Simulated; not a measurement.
# Si63B defect cell: levels of theory, part 3 of 4

Aim: for Si63B defect cell, compare levels of theory.

DFT LDA, scalar-relativistic, plane waves, PAW, and further levels as typed in the inputs. The steps go on from the part before.

### 4 Relaxing cell and atoms: PBEsol

Against the reference cell of the series, the lattice is replaced; atoms are rattled by 0.01 Å.

The input, input.yaml:

```yaml
crystal:
  lattice:
    - [10.8672, 0.0, 0.0]
    - [0.0, 10.8672, 0.0]
    - [0.0, 0.0, 10.8672]
  atoms:
    - { symbol: B, position: [0.0004060176, -0.0003044668, 0.0022367962] }
    - { symbol: Si, position: [-0.0002319752, 0.250100863, 0.2514561995] }
    - { symbol: Si, position: [0.2491633241, -0.0005444242, 0.2501726325] }
    - { symbol: Si, position: [0.2496964536, 0.2489024177, -0.0001885274] }
    - { symbol: Si, position: [0.1246698055, 0.1255553147, 0.1234680612] }
    - { symbol: Si, position: [0.1243556951, 0.3760595103, 0.3767091164] }
    - { symbol: Si, position: [0.3736094122, 0.1255933888, 0.3740976444] }
    - { symbol: Si, position: [0.3742115235, 0.3741976966, 0.1246112081] }
    - { symbol: Si, position: [0.0009169242, 0.0006555702, 0.5000544245] }
    - { symbol: Si, position: [-0.0003343188, 0.2500030264, 0.7499025228] }
    - { symbol: Si, position: [0.2507297679, -0.0005811724, 0.7499942994] }
    - { symbol: Si, position: [0.2499069976, 0.249951866, 0.5002293301] }
    - { symbol: Si, position: [0.1251818869, 0.126228328, 0.624920057] }
    - { symbol: Si, position: [0.1264369224, 0.374718554, 0.8745603914] }
    - { symbol: Si, position: [0.3750926993, 0.1253270746, 0.8752480974] }
    - { symbol: Si, position: [0.376188865, 0.3760484237, 0.6254549842] }
    - { symbol: Si, position: [-0.0003094967, 0.4999074147, 0.0013006092] }
    - { symbol: Si, position: [0.0002035981, 0.7487938263, 0.2493654619] }
    - { symbol: Si, position: [0.2494685722, 0.5010602591, 0.2499013877] }
    - { symbol: Si, position: [0.2520797508, 0.7506042214, 0.0001148473] }
    - { symbol: Si, position: [0.1245990652, 0.6258945996, 0.1247784976] }
    - { symbol: Si, position: [0.1242416414, 0.8755227959, 0.3750117402] }
    - { symbol: Si, position: [0.376094174, 0.6249322794, 0.3723685145] }
    - { symbol: Si, position: [0.3757263752, 0.8732721024, 0.1264159638] }
    - { symbol: Si, position: [0.0016760203, 0.4996070456, 0.498928241] }
    - { symbol: Si, position: [-0.0012855878, 0.750803017, 0.7498140108] }
    - { symbol: Si, position: [0.249449389, 0.4997760051, 0.7519218517] }
    - { symbol: Si, position: [0.2503192352, 0.7506862181, 0.5007149105] }
    - { symbol: Si, position: [0.1259371514, 0.6259766558, 0.6243462286] }
    - { symbol: Si, position: [0.1248019841, 0.8742999482, 0.8743455874] }
    - { symbol: Si, position: [0.3760504157, 0.6245382844, 0.8749271649] }
    - { symbol: Si, position: [0.374362461, 0.8744539506, 0.6257253367] }
    - { symbol: Si, position: [0.4995901152, -0.0004436471, 0.0004541719] }
    - { symbol: Si, position: [0.5004605486, 0.2507291875, 0.2501571375] }
    - { symbol: Si, position: [0.7483862072, 0.000579999, 0.2504585627] }
    - { symbol: Si, position: [0.7509368905, 0.2492210794, 0.0023196478] }
    - { symbol: Si, position: [0.623865958, 0.1256689426, 0.125042288] }
    - { symbol: Si, position: [0.6245517404, 0.3757510052, 0.3747410279] }
    - { symbol: Si, position: [0.8728507603, 0.1239258701, 0.3754211371] }
    - { symbol: Si, position: [0.8770593765, 0.3736369449, 0.1249844069] }
    - { symbol: Si, position: [0.5013349653, 0.0005584422, 0.4996543536] }
    - { symbol: Si, position: [0.4986915447, 0.2483609842, 0.7493117769] }
    - { symbol: Si, position: [0.7496609895, -0.002069639, 0.7484414798] }
    - { symbol: Si, position: [0.7502794174, 0.2496236452, 0.4993054047] }
    - { symbol: Si, position: [0.6246250008, 0.1242522225, 0.6258535006] }
    - { symbol: Si, position: [0.6265090861, 0.3769081415, 0.8756531562] }
    - { symbol: Si, position: [0.87568753, 0.1263463408, 0.876599721] }
    - { symbol: Si, position: [0.8763482819, 0.3761155435, 0.6244159926] }
    - { symbol: Si, position: [0.4985279571, 0.5008071562, -8.63446e-05] }
    - { symbol: Si, position: [0.4999487715, 0.7491815548, 0.2488028642] }
    - { symbol: Si, position: [0.7512902741, 0.500427986, 0.2490199567] }
    - { symbol: Si, position: [0.7503592651, 0.7502812134, 0.000480206] }
    - { symbol: Si, position: [0.6270550563, 0.6249680671, 0.1238224904] }
    - { symbol: Si, position: [0.6250336265, 0.8744052225, 0.3755047923] }
    - { symbol: Si, position: [0.8751937412, 0.625318851, 0.3744781994] }
    - { symbol: Si, position: [0.8753806673, 0.8745304623, 0.1254759822] }
    - { symbol: Si, position: [0.499723015, 0.4989708421, 0.5004587416] }
    - { symbol: Si, position: [0.4993502523, 0.7513286597, 0.7504076085] }
    - { symbol: Si, position: [0.7504303824, 0.5000932575, 0.7499453843] }
    - { symbol: Si, position: [0.7478037602, 0.7511246416, 0.499251038] }
    - { symbol: Si, position: [0.6258799524, 0.6244124424, 0.624868295] }
    - { symbol: Si, position: [0.6247937005, 0.8740443764, 0.8748419933] }
    - { symbol: Si, position: [0.8754383339, 0.6246188731, 0.8738367902] }
    - { symbol: Si, position: [0.8744725269, 0.875229882, 0.6260556556] }
scf:
  occupations: { method: gaussian, width: 0.1 }
output:
  forces: true
  stress: false
  eigenvalues: true
hamiltonian:
  xc: pbesol
relax:
  f_tol: 0.01
  max_steps: 80
  cell: { stress_tol: 0.05, fix: [shape] }
kpoints:
  mp_grid: { grid: [2, 2, 2], shift: [0.5, 0.5, 0.5] }
```

On the command line:

```
dft run input.yaml --threads 8 --pin off --max-ram 20480MiB --backend cpu --events-out ev --progress --plain --runs-dir out
```

Output:

```text
Warning: RAYON_NUM_THREADS=8 ignored (pool sized by the plan → 8); use --threads N
Engine: dft, aarch64-unknown-linux-gnu
Pseudopotentials: kind: paw
Pseudopotential: B, paw, valence charge 3, recommended cutoff 420 eV (normal), B.paw
Pseudopotential: Si, paw, valence charge 4, recommended cutoff 420 eV (normal), Si.paw
Functional definition: PBEsol
  exchange = pbesol_x
  correlation = pbesol_c
Crystal: 64 atoms, lattice volume = 1283.373 Å³
Basis set: ecut = 420 eV, 25173 PW (Γ), exchange–correlation on 150×150×150 points (8 copies of the dense FFT grid, shifted against one another)
Bands: 192, of which v1, the nominal top of the filled ones, is band 128 counted from 1 (127 counted from 0)
Symmetry: 1 space group operations
Space group: P1 (ITA 1), of the structure as read, at distance tolerance 1.1e-4 Å
k-points: 4 of 8 (time reversal used)
Non-local potential: B, projectors of the file, l = 0: 2, l = 1: 2, l = 2: 1
Non-local potential: Si, projectors of the file, l = 0: 2, l = 1: 2, l = 2: 2
PAW form: soft (Blöchl's): semilocal exchange-correlation on the pseudo side does not see the compensation charge
PAW frozen core: B, regenerated for the run's functional, and the local potential with it (the file was generated under x = pbe(κ = 0.804, μ = 0.2195149727645171), c = pbe(β = 0.06672455060314922))
PAW frozen core: Si, regenerated for the run's functional, and the local potential with it (the file was generated under x = pbe(κ = 0.804, μ = 0.2195149727645171), c = pbe(β = 0.06672455060314922))
PAW one-centre angular grid: B, 110 points (default); XC on 64 Gauss nodes
PAW one-centre angular grid: Si, 110 points (default); XC on 64 Gauss nodes
Initial density: superposition of atomic densities (neutral atoms: chi_scale 0, normalization atom), corrected by the library's trained network
Initial wavefunctions: pseudopotential atomic-orbital guess
Functional: x = pbesol(κ = 0.804, μ = 0.12345679012345678), c = pbesol(β = 0.046)
SCF iter   1: F=—  HF=-39304.226630 eV  |F-HF|=—  |Δ(HF+E_count)|=         —  Δρ=3.22e-3  dr2=1.74e-1  ethr=1.77e-3  ⟨swp⟩=9.2  Hψ=4329  notcnv=0
preconditioner: auto → Resta (q_TF=auto, 2.084 Å⁻¹)  ε∞=5.5  [insulator: Δε(μ)=0.961 eV  Ē_g=7.776 eV  σ=0.100 eV  W_gap=0.68  n_scr=178 (ndim 8)  ℏωp=16.6 eV  f_vac=0.000  D(μ)=17.63/eV (n_scr^D=80)  ε∞_Penn≈5.5]
SCF iter   2: F=—  HF=-39304.203636 eV  |F-HF|=—  |Δ(HF+E_count)|=   2.30e-2  Δρ=1.75e-3  dr2=5.13e-2  ethr=6.83e-5  ⟨swp⟩=2.0  Hψ=889  notcnv=0
SCF iter   3: F=—  HF=-39304.195260 eV  |F-HF|=—  |Δ(HF+E_count)|=   8.38e-3  Δρ=3.01e-4  dr2=2.43e-3  ethr=2.01e-5  ⟨swp⟩=2.0  Hψ=1048  notcnv=0
SCF iter   4: F=—  HF=-39304.195464 eV  |F-HF|=—  |Δ(HF+E_count)|=   2.04e-4  Δρ=1.11e-4  dr2=1.83e-4  ethr=9.54e-7  ⟨swp⟩=2.0  Hψ=924  notcnv=0
SCF iter   5: F=—  HF=-39304.195648 eV  |F-HF|=—  |Δ(HF+E_count)|=   1.84e-4  Δρ=2.32e-5  dr2=2.28e-5  ethr=7.18e-8  ⟨swp⟩=2.0  Hψ=1048  notcnv=0
SCF iter   6: F=—  HF=-39304.194712 eV  |F-HF|=—  |Δ(HF+E_count)|=   9.37e-4  Δρ=9.09e-6  dr2=3.02e-6  ethr=8.96e-9  ⟨swp⟩=2.0  Hψ=864  notcnv=0
SCF iter   7: F=—  HF=-39304.194712 eV  |F-HF|=—  |Δ(HF+E_count)|=   7.31e-8  Δρ=2.46e-6  dr2=1.35e-7  ethr=1.19e-9  ⟨swp⟩=2.0  Hψ=924  notcnv=0
SCF iter   8: F=-39304.194712 eV  HF=-39304.194712 eV  |F-HF|=2.07e-9  |Δ(HF+E_count)|=   4.73e-8  Δρ=5.82e-7  dr2=9.60e-9  ethr=3.92e-11  ⟨swp⟩=12.5  Hψ=3938  notcnv=0
SCF 1 converged in 8 iterations: F = -39304.194712 eV  dr2 = 9.60e-9
relax step   1: F+E_penalty+E_count = -39304.19471179 eV  Δ(F+E_penalty+E_count) = +0.000e0 eV  max|allowed force component| = 1.517e0 eV/Å  Δτ_max = 0.0000 Å  P = -0.812 GPa  Ω = 1283.373 Å³  fix = [alpha, beta, gamma, b/a, c/a]  reactions: b/a +0.011, c/a -0.002 GPa; alpha +0.115, beta +0.076, gamma -0.052 GPa/rad  (8 SCF iters, dr2 threshold 1.00e-7 eV, accepted)
[... 14 lines left out ...]
relax step   2: F+E_penalty+E_count = -39305.60278131 eV  Δ(F+E_penalty+E_count) = -1.408e0 eV  max|allowed force component| = 5.749e-1 eV/Å  Δτ_max = 0.1980 Å  P = -0.219 GPa  Ω = 1269.647 Å³  energy of the carried Pulay correction = +2.510e-3 eV  fix = [alpha, beta, gamma, b/a, c/a]  reactions: b/a +0.002, c/a -0.002 GPa; alpha +0.058, beta +0.037, gamma -0.050 GPa/rad  (6 SCF iters, dr2 threshold 6.40e-6 eV, accepted)
[... 21 lines left out ...]
relax step   4: F+E_penalty+E_count = -39305.79617934 eV  Δ(F+E_penalty+E_count) = -8.354e-2 eV  max|allowed force component| = 1.986e-2 eV/Å  Δτ_max = 0.0615 Å  P = -0.005 GPa  Ω = 1265.287 Å³  energy of the carried Pulay correction = +3.313e-3 eV  fix = [alpha, beta, gamma, b/a, c/a]  reactions: b/a +0.000, c/a -0.000 GPa; alpha +0.004, beta +0.004, gamma +0.002 GPa/rad  (5 SCF iters, dr2 threshold 6.40e-6 eV, accepted)
[... 18 lines left out ...]
relax step   6: F+E_penalty+E_count = -39305.79321903 eV  Δ(F+E_penalty+E_count) = +3.131e-3 eV  max|allowed force component| = 1.209e-3 eV/Å  Δτ_max = 0.0000 Å  P = -0.004 GPa  Ω = 1265.207 Å³  fix = [alpha, beta, gamma, b/a, c/a]  reactions: b/a -0.000, c/a +0.000 GPa; alpha +0.001, beta +0.001, gamma +0.000 GPa/rad  stress off target by 4.34e-3 GPa on what of the cell is left free  SCF on the basis re-selected at this cell (its energy is not comparable with the rows above)  (4 SCF iters)
[... 1 line left out ...]
SCF converged after 4 iterations
Free energy (F): -39305.793219 eV
Harris-Foulkes:  -39305.793219 eV  (|F-HF|=9.46e-11)
Internal energy: -39305.703338 eV  (E = F + TS)
E sigma→0 (E₀):  -39305.748279 eV
Entropy (-TS):   -0.089881 eV (-1.404 meV/atom)
Fermi energy:    6.031751 eV
--- Per-component energies (eV) ---
  E_band       = 289.364416
  E_kinetic    = 2583.670958
  E_local      = -1741.975777  (includes V_loc(G=0)·N_el)
  E_nonlocal   = 1653.417134
  E_hartree    = 469.483970
  E_xc         = -3475.701030
  E_vxc        = -2986.971541  (∫ρ·V_xc dr)
  E_paw        = -31508.631785  (= ΣΔE_a)
  E_vpaw       = -157.744779  (= ΣTr[D̂ρ^β])
  E_aug_tail   = 0.000374  (compensation charges beyond the density's cutoff)
  E_ewald      = -7287.970215
  E_core_change = 2.003032  (= ΣΔE_core)
  E_smearing   = -0.089881  (= −TS)
  E_closure    = 0.000000  (closes the sum)
  Σ components = -39305.793219   (vs F -39305.793219, Δ=0.00e0)
--- Forces (eV/Å), atoms counted from 1 ---
  atom   1  B      0.00039136     0.00035195     0.00054087
  atom   2  Si     0.00013678    -0.00044329    -0.00088841
  atom   3  Si    -0.00010038     0.00037404    -0.00033304
  atom   4  Si    -0.00047145    -0.00042461     0.00040259
  atom   5  Si     0.00026956     0.00042573     0.00085460
  atom   6  Si     0.00070023    -0.00049927    -0.00073406
  atom   7  Si    -0.00038032     0.00063866    -0.00044744
  atom   8  Si    -0.00048719    -0.00037919     0.00059375
  atom   9  Si     0.00041574     0.00016944    -0.00026085
  atom  10  Si    -0.00002774    -0.00036244     0.00066327
  atom  11  Si    -0.00017068    -0.00026841     0.00076144
  atom  12  Si     0.00001355     0.00010928    -0.00011270
  atom  13  Si    -0.00022417    -0.00038074    -0.00008235
  atom  14  Si    -0.00026845     0.00029235    -0.00019484
  atom  15  Si     0.00015659    -0.00019129    -0.00002765
  atom  16  Si    -0.00020550     0.00001058    -0.00057509
  atom  17  Si     0.00028463     0.00014315     0.00019544
  atom  18  Si     0.00015451     0.00060702    -0.00064780
  atom  19  Si     0.00019566     0.00018308     0.00028807
  atom  20  Si    -0.00051145     0.00067409    -0.00020539
  atom  21  Si    -0.00022993    -0.00047320    -0.00005755
  atom  22  Si    -0.00024100    -0.00010992     0.00022757
  atom  23  Si     0.00007755    -0.00027679    -0.00002352
  atom  24  Si    -0.00027173    -0.00022967    -0.00029355
  atom  25  Si     0.00015634     0.00011655    -0.00015923
  atom  26  Si     0.00042447     0.00091882     0.00054881
  atom  27  Si     0.00023883     0.00019613     0.00050885
  atom  28  Si     0.00001386     0.00031216    -0.00001453
  atom  29  Si     0.00024576     0.00023290     0.00039773
  atom  30  Si     0.00070867    -0.00073796    -0.00075320
  atom  31  Si    -0.00083772     0.00041731    -0.00050390
  atom  32  Si    -0.00077932    -0.00086392     0.00037610
  atom  33  Si     0.00034683     0.00012310     0.00022616
  atom  34  Si     0.00015792     0.00008063     0.00004775
  atom  35  Si     0.00104033     0.00018137    -0.00061865
  atom  36  Si     0.00089530    -0.00050547     0.00023051
  atom  37  Si    -0.00043453    -0.00038674    -0.00000155
  atom  38  Si    -0.00031897    -0.00000613    -0.00016797
  atom  39  Si    -0.00000711    -0.00011474     0.00029178
  atom  40  Si    -0.00032343     0.00007582    -0.00027195
  atom  41  Si     0.00026227     0.00004655    -0.00022310
  atom  42  Si    -0.00002542     0.00030175     0.00015605
  atom  43  Si     0.00083011     0.00059657     0.00039031
  atom  44  Si     0.00023083     0.00014757    -0.00004066
  atom  45  Si     0.00011262     0.00029073     0.00036393
  atom  46  Si     0.00033464    -0.00078617    -0.00079375
  atom  47  Si    -0.00069813     0.00057855    -0.00120866
  atom  48  Si    -0.00081738    -0.00060216     0.00024539
  atom  49  Si     0.00021275     0.00003597     0.00037239
  atom  50  Si     0.00011724     0.00041658    -0.00009856
  atom  51  Si     0.00041063     0.00030533     0.00010209
  atom  52  Si     0.00051015     0.00048817     0.00028872
  atom  53  Si    -0.00012688    -0.00001958     0.00076208
  atom  54  Si     0.00021785    -0.00098576    -0.00064203
  atom  55  Si    -0.00072715     0.00027352    -0.00047259
  atom  56  Si    -0.00102488    -0.00113711     0.00081647
  atom  57  Si     0.00018778     0.00021852     0.00026168
  atom  58  Si     0.00036098     0.00039365     0.00022226
  atom  59  Si     0.00043106     0.00042483     0.00039083
  atom  60  Si     0.00008034     0.00018094    -0.00003718
  atom  61  Si    -0.00036864    -0.00045410    -0.00028108
  atom  62  Si    -0.00063714    -0.00025019    -0.00012064
  atom  63  Si    -0.00012500    -0.00022667     0.00011479
  atom  64  Si    -0.00048173    -0.00021783    -0.00034894
  max |Σ_I F_I| component: 2.74e-7 eV/Å
--- Stress (GPa, compression-positive) ---
       -0.004335      -0.000481      -0.001032
       -0.000481      -0.004356      -0.001256
       -0.001032      -0.001256      -0.004338
  P = ⅓ Tr σ = -0.0043 GPa (-0.043 kbar)
--- Band table (eV) ---
[... 4 lines left out ...]
--- Relaxed structure (5 steps of the walk, 5 accepted, 1 SCFs on fresh bases) ---
  F+E_penalty+E_count = -39305.79321903 eV   max|allowed force component| = 1.209e-3 eV/Å   (the final SCF, on the basis selected at the relaxed cell)
  cell:  # Å, volume = 1265.2073 Å³
    - [10.815681729682684, 4.013964621634022e-113, 2.666551516923817e-113]
    - [4.013964621634022e-113, 10.815681729682684, 2.2976243830186855e-112]
    - [2.666551516923817e-113, 2.2976243830186855e-112, 10.815681729682684]
  atoms:
    - { symbol: B, position: [7.475429839691014e-5, 1.5163437066856516e-5, 3.923585783707917e-5] }
    - { symbol: Si, position: [0.0018891850104924425, 0.2452568519286204, 0.24530285777983069] }
    - { symbol: Si, position: [0.24532036310672514, 0.0018144454916341898, 0.24528999099050733] }
    - { symbol: Si, position: [0.24533110315872797, 0.24526425682791927, 0.0018444312570629717] }
    - { symbol: Si, position: [0.11032419486860172, 0.11025922042455466, 0.11027966576927753] }
    - { symbol: Si, position: [0.12434604851698612, 0.3730662833382347, 0.3731028182842247] }
    - { symbol: Si, position: [0.3731194728760943, 0.12428216068962666, 0.373092182706672] }
    - { symbol: Si, position: [0.3731267971750768, 0.37306650932778995, 0.1243130698575899] }
    - { symbol: Si, position: [7.20508224341095e-5, 1.4551637369279222e-5, 0.5000468960731811] }
    - { symbol: Si, position: [-0.0017327740936682056, 0.24526208038776773, 0.7547975387269664] }
    - { symbol: Si, position: [0.24531416063943037, -0.0017889437792698783, 0.7547877554181627] }
    - { symbol: Si, position: [0.2497809102510613, 0.24971706291863693, 0.49991608392593645] }
    - { symbol: Si, position: [0.12506961262644456, 0.12501991128965104, 0.6261855573328656] }
    - { symbol: Si, position: [0.12507320304124123, 0.37386660595905435, 0.8750502638953102] }
    - { symbol: Si, position: [0.3739269851620667, 0.1250054769694256, 0.8750437529755763] }
    - { symbol: Si, position: [0.3750107216759514, 0.3749326723901162, 0.625133305315259] }
    - { symbol: Si, position: [7.42176575540332e-5, 0.5000128315855217, 4.349416630571556e-5] }
    - { symbol: Si, position: [-0.0017352695579072068, 0.7547667754386921, 0.2452963651939644] }
    - { symbol: Si, position: [0.24976371789952342, 0.4998798179242661, 0.24973509428234125] }
    - { symbol: Si, position: [0.24533366729227038, 0.7547688670789973, -0.001757674790512075] }
    - { symbol: Si, position: [0.12506936192305979, 0.6261697646457275, 0.12503652285180758] }
    - { symbol: Si, position: [0.12507091096855344, 0.875019429725806, 0.373900592628641] }
    - { symbol: Si, position: [0.37499383291334976, 0.6250879425267717, 0.3749613751783107] }
    - { symbol: Si, position: [0.3739425350955456, 0.8750184136959189, 0.12504993899850414] }
    - { symbol: Si, position: [7.433163703609002e-5, 0.5000184925988239, 0.5000485419095194] }
    - { symbol: Si, position: [0.0018869822584160307, 0.7547528576020454, 0.7547998094608647] }
    - { symbol: Si, position: [0.24977316541298147, 0.5001410307249625, 0.7503421974826026] }
    - { symbol: Si, position: [0.24978009243985438, 0.7503179564475021, 0.5001743073491859] }
    - { symbol: Si, position: [0.12435558196669437, 0.6269674296796414, 0.6269925621555885] }
    - { symbol: Si, position: [0.11031946357321756, 0.8897711271899724, 0.8898046025710984] }
    - { symbol: Si, position: [0.3731245608228924, 0.6269648617709409, 0.8757709115699363] }
    - { symbol: Si, position: [0.37312754508429213, 0.8757508137893376, 0.626997336929033] }
    - { symbol: Si, position: [0.5000730705331877, 1.4882941042941824e-5, 4.271555349378597e-5] }
    - { symbol: Si, position: [0.49993876731567843, 0.24971187287075752, 0.24974392721618546] }
    - { symbol: Si, position: [0.7548139409915856, -0.0017933008018466067, 0.24528959779319234] }
    - { symbol: Si, position: [0.7548270275280371, 0.24527221193463486, -0.001759754496178338] }
    - { symbol: Si, position: [0.6262204903733459, 0.12501890815535943, 0.12503580396337832] }
    - { symbol: Si, position: [0.6251555832395274, 0.374933328886991, 0.37496941598563704] }
    - { symbol: Si, position: [0.875076805029536, 0.12500384316729662, 0.3738935830267339] }
    - { symbol: Si, position: [0.8750916185660624, 0.3738654561092126, 0.12504961799608869] }
    - { symbol: Si, position: [0.5000737496187329, 2.2121257881512653e-5, 0.5000498383223555] }
    - { symbol: Si, position: [0.5002172949325829, 0.2497039365806683, 0.7503527341941345] }
    - { symbol: Si, position: [0.7548269832133849, 0.001813268276816779, 0.7547997651622872] }
    - { symbol: Si, position: [0.7503832413388956, 0.24971084405220292, 0.5001760403973934] }
    - { symbol: Si, position: [0.6270381264648495, 0.12428552092213926, 0.6269978256211287] }
    - { symbol: Si, position: [0.6270253796253802, 0.37307016324460374, 0.875779938199013] }
    - { symbol: Si, position: [0.8898304721642922, 0.11025891673736847, 0.8898084845856987] }
    - { symbol: Si, position: [0.8758091897804403, 0.3730651128098278, 0.6269977570664939] }
    - { symbol: Si, position: [0.5000750647794948, 0.5000222725367209, 4.460778041792161e-5] }
    - { symbol: Si, position: [0.5002170632520746, 0.7503089961546271, 0.24974985672976047] }
    - { symbol: Si, position: [0.7503753743831422, 0.5001412821985853, 0.24974116530176593] }
    - { symbol: Si, position: [0.754837518995252, 0.7547682132287089, 0.0018450119236440212] }
    - { symbol: Si, position: [0.6270398735611502, 0.62697238780038, 0.12431003478965215] }
    - { symbol: Si, position: [0.6270269958790645, 0.8757495100063228, 0.3731041655799826] }
    - { symbol: Si, position: [0.8758029675326209, 0.6269652623316693, 0.3730941963119145] }
    - { symbol: Si, position: [0.8898382625865873, 0.8897815183123435, 0.1102868604985919] }
    - { symbol: Si, position: [0.500074675356042, 0.5000138726548916, 0.5000427332011301] }
    - { symbol: Si, position: [0.49994060531657375, 0.7503163526434001, 0.7503461522262588] }
    - { symbol: Si, position: [0.7503676143677187, 0.49987763863171325, 0.7503378466740197] }
    - { symbol: Si, position: [0.7503852651168054, 0.7503224611591242, 0.4999169422961632] }
    - { symbol: Si, position: [0.6251546998318265, 0.6251014170500986, 0.6251192942954923] }
    - { symbol: Si, position: [0.6262240407375698, 0.8750182084365402, 0.8750526160253622] }
    - { symbol: Si, position: [0.8750778578527975, 0.6261519176595151, 0.8750428189657771] }
    - { symbol: Si, position: [0.875093338312364, 0.8750180251872753, 0.6262020325095788] }
```

Wall time 3 min (8 threads of Arm Neoverse V2, shared host); peak memory 4.3 GiB.

Relaxation path:

```csv
step,energy from step 1 (eV/cell),largest force component (eV/Å),pressure (GPa),volume (Å³)
1,0.0000,1.5168,-0.81,1283.37
2,-1.4081,0.5749,-0.22,1269.65
3,-1.5179,0.5102,0.15,1262.70
4,-1.6015,0.0199,0.00,1265.29
5,-1.6016,0.0012,0.00,1265.21
6,-1.5985,0.0012,0.00,1265.21
```

Step 1 is the start. Step 6 repeats the geometry before it on a plane-wave basis chosen anew for that cell, so its energy need not be comparable with the rows above.

|  | before | after | change |
| --- | --- | --- | --- |
| a (Å) | 10.867 | 10.816 | -0.5 % |
| b (Å) | 10.867 | 10.816 | -0.5 % |
| c (Å) | 10.867 | 10.816 | -0.5 % |
| volume (Å³/atom) | 20.05 | 19.77 | -1.4 % |
| shortest distance (Å) | 2.312 | 2.065 | -10.7 % |
| space group (0.01 Å) | P1 | P-43m | changed |

(Part 3 of 4 ends here.)
